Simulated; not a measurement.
# SnH2F (SMILES [F][SnH2]): levels of theory compared

Aim: a comparison of 6 runs (UHF/STO-3G, U-wB97M-V/STO-3G, U-wB97X/STO-3G, UCAM-B3LYP/STO-3G, UBCCD(T)/STO-3G, UCCSDT(Q)/STO-3G) of SnH2F. 

The results are computed with an electronic-structure code.

59 further runs of the same task are left out: 7 that didn't finish, 52 set aside as unsound or not needed.

### Step 1. The system as given

SnH2F: 4 atoms, total charge 0, spin state doublet. As SMILES, `[F][SnH2]`. The H4–Sn2 distance was set to 2.590 Å, away from the relaxed value. At this shape a bond of the SMILES string is far longer than usual.

Bond lengths: F1–Sn2 1.932 Å, Sn2–H3 1.726 Å. Angles: F1–Sn2–H3 103.3°.

### Step 2. The energy at UHF/STO-3G (run 1)

Input file run.yaml:

```yaml
crystal:
  periodic: [false, false, false]
  atoms:
    - symbol: F
      position_ang: [-1.736298, -1.024193, 0.764899]
    - symbol: Sn
      position_ang: [-0.155398, -1.076393, -0.344101]
    - symbol: H
      position_ang: [1.000402, -1.888593, 0.648299]
    - symbol: H
      position_ang: [0.395700, 1.426200, -0.716700]
basis:
  gaussian:
    orbitals: STO-3G
total_charge: 0
magnetization:
  spin_polarized: true
  initial_magnetization: 1
hamiltonian:
  xc: hf
accuracy: high
```

Run with:

```
$ dft run run.yaml --threads 1 --pin off --max-ram 2610MiB --events-out events.jsonl --progress --plain --runs-dir runs
```

Output:

```text
Warning: RAYON_NUM_THREADS=1 ignored (pool sized by the plan → 1); use --threads N
Functional definition: HF
  name "HF"
  exchange = exact_x
  correlation = 0
610 factors; integrals over basis functions are off by at most 4.8e-9 eV
mean field evaluation 1: about -164961.2490 eV, gradient 1.3e1 eV
mean field evaluation 2: about -164961.2999 eV, gradient 1.3e1 eV
mean field evaluation 4: about -164964.2376 eV, gradient 3.0e0 eV
mean field evaluation 8: about -164964.8227 eV, gradient 1.1e-1 eV
mean field evaluation 16: about -164964.8126 eV, gradient 3.3e-8 eV
mean field evaluation 32: about -164964.7411 eV, gradient 5.3e-1 eV
mean field -164964.81257195 eV, -6062.3450448533 hartree, gradient 3.3e-8 eV, S^2 1.093154; 1 other end points of the search recorded, 0 dependent functions left out
reference -164964.81257195 eV, -6062.3450448533 hartree; 31, 30 occupied and 3, 4 virtual orbitals, 610 factors
Total energy: -164964.81257195 eV, -6062.3450448533 hartree
```

Run time: 0.8 s. Hardware: 1 thread of Arm Neoverse V2, shared host; peak memory 0.098 GiB.

### Step 3. A single-point energy at U-wB97M-V/STO-3G (run 2)

Input file in.yaml:

```yaml
crystal:
  periodic: [false, false, false]
  atoms:
    - {symbol: F, position_ang: [-1.736298, -1.024193, 0.764899]}
    - {symbol: Sn, position_ang: [-0.155398, -1.076393, -0.344101]}
    - {symbol: H, position_ang: [1.000402, -1.888593, 0.648299]}
    - {symbol: H, position_ang: [0.395700, 1.426200, -0.716700]}
basis:
  gaussian: {orbitals: STO-3G}
magnetization: {spin_polarized: true, initial_magnetization: 1}
hamiltonian: {xc: {name: wB97M-V}}
accuracy: high
```

Run with:

```
$ dft run in.yaml --threads 1 --pin off --max-ram 2610MiB --events-out events.jsonl --progress --plain --runs-dir runs
```

Output:

```text
Warning: RAYON_NUM_THREADS=1 ignored (pool sized by the plan → 1); use --threads N
Functional definition: wB97M-V
  name "wB97M-V"
  parameter omega = 0.3/bohr
  parameter cx = 0.15
  parameter cx01 = 1.007
  parameter cx10 = 0.259
  parameter css00 = 0.443
  parameter css04 = -1.437
  parameter css10 = -4.535
  parameter css20 = -3.390
  parameter css43 = 4.278
  parameter cos00 = 1.000
  parameter cos10 = 1.358
  parameter cos20 = 2.924
  parameter cos21 = -8.812
  parameter cos60 = -1.390
  parameter cos61 = 9.142
  parameter b = 6.0
  parameter c = 0.01
  gx(w, u) = 1 - cx + cx01*u + cx10*w
  gss(w, u) = css00 + css04*u^4 + css10*w + css20*w^2 + css43*w^4*u^3
  gos(w, u) = cos00 + cos10*w + (cos20 + cos21*u)*w^2 + (cos60 + cos61*u)*w^6
  exchange = spin_sum(e_x_unif_sr(omega)*gx(b97_w, b97_u_x)) + cx*exact_x_sr(omega) + exact_x_lr(omega)
  correlation = spin_sum(e_c_pw_mod_same_spin*gss(b97_w, b97_u_same))
      + integral(e_c_pw_mod_opposite_spin*gos(b97_w_opposite, b97_u_opposite)) + vv10(b, c)
610 factors; integrals over basis functions are off by at most 4.8e-9 eV
135 factors; integrals over basis functions are off by at most 5.8e-10 eV
mean field evaluation 1: about -165030.3921 eV, gradient 1.4e1 eV
mean field evaluation 2: about -165031.1128 eV, gradient 1.6e1 eV
mean field evaluation 4: about -165033.2043 eV, gradient 9.9e-1 eV
mean field evaluation 8: about -165033.2092 eV, gradient 2.7e-1 eV
mean field evaluation 16: about -165033.2170 eV, gradient 7.1e-4 eV
mean field -165033.21699833 eV, -6064.8588611562 hartree, gradient 5.9e-8 eV, S^2 0.851899; 0 other end points of the search recorded, 0 dependent functions left out
reference -165033.21700063 eV, -6064.8588612411 hartree; 31, 30 occupied and 3, 4 virtual orbitals, 610 factors
Total energy: -165033.21700063 eV, -6064.8588612411 hartree
```

Wall time 35 s (1 thread of Arm Neoverse V2, shared host); peak memory 0.53 GiB.

### Step 4. The energy at U-wB97X/STO-3G (run 3)

Input file job.yaml:

```yaml
crystal:
  periodic: [false, false, false]
  atoms:
    - symbol: F
      position_ang: [-1.736298, -1.024193, 0.764899]
    - symbol: Sn
      position_ang: [-0.155398, -1.076393, -0.344101]
    - symbol: H
      position_ang: [1.000402, -1.888593, 0.648299]
    - symbol: H
      position_ang: [0.395700, 1.426200, -0.716700]
basis:
  gaussian:
    orbitals: STO-3G
magnetization:
  spin_polarized: true
  initial_magnetization: 1
hamiltonian:
  xc: {name: wB97X}
accuracy: high
```

Run with:

```
$ dft run job.yaml --threads 1 --pin off --max-ram 2610MiB --events-out events.jsonl --progress --plain --runs-dir runs
```

Output:

```text
Warning: RAYON_NUM_THREADS=1 ignored (pool sized by the plan → 1); use --threads N
Functional definition: wB97X
  name "wB97X"
[... 1 set-up line as earlier in the session ...]
  parameter cx = 0.157706
  parameter cx1 = 0.726479
  parameter cx2 = 1.04760
  parameter cx3 = -5.70635
  parameter cx4 = 13.2794
  parameter css1 = -4.33879
  parameter css2 = 18.2308
  parameter css3 = -31.7430
  parameter css4 = 17.2901
  parameter cos1 = 2.37031
  parameter cos2 = -11.3995
  parameter cos3 = 6.58405
  parameter cos4 = -3.78132
  exchange = spin_sum(e_x_unif_sr(omega)*poly(b97_u_x, 1 - cx, cx1, cx2, cx3, cx4)) + cx*exact_x_sr(omega)
      + exact_x_lr(omega)
  correlation = spin_sum(e_c_pw_same_spin*poly(b97_u_same, 1, css1, css2, css3, css4))
      + integral(e_c_pw_opposite_spin*poly(b97_u_opposite, 1, cos1, cos2, cos3, cos4))
610 factors; integrals over basis functions are off by at most 4.8e-9 eV
135 factors; integrals over basis functions are off by at most 5.8e-10 eV
mean field evaluation 1: about -165031.3898 eV, gradient 1.3e1 eV
mean field evaluation 2: about -165032.3500 eV, gradient 1.5e1 eV
mean field evaluation 4: about -165034.1419 eV, gradient 1.1e0 eV
mean field evaluation 8: about -165034.1766 eV, gradient 3.1e-1 eV
mean field evaluation 16: about -165034.1857 eV, gradient 3.7e-4 eV
mean field -165034.18569558 eV, -6064.8944601236 hartree, gradient 3.6e-8 eV, S^2 0.892823; 0 other end points of the search recorded, 0 dependent functions left out
reference -165034.18569425 eV, -6064.8944600747 hartree; 31, 30 occupied and 3, 4 virtual orbitals, 610 factors
Total energy: -165034.18569425 eV, -6064.8944600747 hartree
```

It took 14 s on 1 thread of Arm Neoverse V2, shared host; peak memory 0.42 GiB.

Runs 4 to 5 aren't shown in full; the table further down has their settings and results.

### Step 5. The energy at UCCSDT(Q)/STO-3G (run 6)

in.yaml: that of step 3 with these lines changed.

```diff
@@ -10,3 +10,4 @@
 magnetization: {spin_polarized: true, initial_magnetization: 1}
-hamiltonian: {xc: {name: wB97M-V}}
+correlation: {method: ccsdt_q, frozen_orbitals: {F: 1, H: 0, Sn: 18}}
 accuracy: high
+scf: {omitted_lower_state_checks: [cluster_reference, increment]}
```

Run with:

```
$ dft run in.yaml --threads 1 --pin off --max-ram 2610MiB --events-out events.jsonl --progress --plain --runs-dir runs
```

Output:

```text
Warning: RAYON_NUM_THREADS=1 ignored (pool sized by the plan → 1); use --threads N
[... 12 lines left out ...]
19 core orbitals not correlated: weight in the atoms' cores, before any rotation towards them, 1.000 or more for the frozen orbitals, at most 0.000 for the correlated occupied ones
[... 52 lines left out ...]
Total energy: -164967.00682087 eV, -6062.4256820136 hartree
Checks for a lower state left out: cluster_reference, increment
```

Run time: 2.5 s. Hardware: 1 thread of Arm Neoverse V2, shared host; peak memory 0.15 GiB.

### Step 6. Overview of the runs

| run | level | frozen core orbitals | energy (Eh) | ⟨S²⟩ | wall time |
| --- | --- | --- | --- | --- | --- |
| 1 | UHF/STO-3G | – | -6062.345045 | 1.093 | 0.8 s |
| 2 | U-wB97M-V/STO-3G | – | -6064.858861 | 0.852 | 35 s |
| 3 | U-wB97X/STO-3G | – | -6064.894460 | 0.893 | 14 s |
| 4 | UCAM-B3LYP/STO-3G | – | -6064.901714 | 0.890 | 3.3 s |
| 5 | UBCCD(T)/STO-3G | 19 | -6062.423215 | 1.093 | 1.2 s |
| 6 | UCCSDT(Q)/STO-3G | 19 | -6062.425682 | 1.093 | 2.5 s |

### Step 7. Results

| quantity | value |
| --- | --- |
| run 6: total energy | -6062.42568 Eh |
| run 6: correlation energy (19 core orbitals frozen) | -80.6 mEh |
| run 6: ⟨S²⟩ of the reference determinant | 1.093 |
| run 6: T1 diagnostic | 0.044 |

In words: Below the UHF energy at the same shape and in the same basis (STO-3G): UBCCD(T) -78.2 mEh; UCCSDT(Q) -80.6 mEh. Totals of different functionals can't be ranked against each other. In runs 1, 2, 3, 4, 5, 6 the basis is minimal, so the values are rough. In runs 1, 2, 3, 4, 5, 6 relativity is left out where basis or elements ask for it. Spin contamination of the reference: run 1 ⟨S²⟩ = 1.09, run 5 ⟨S²⟩ = 1.09, run 6 ⟨S²⟩ = 1.09, run 3 ⟨S²⟩ = 0.89, run 4 ⟨S²⟩ = 0.89, run 2 ⟨S²⟩ = 0.85. All runs together took 56 s, the longest 35 s.
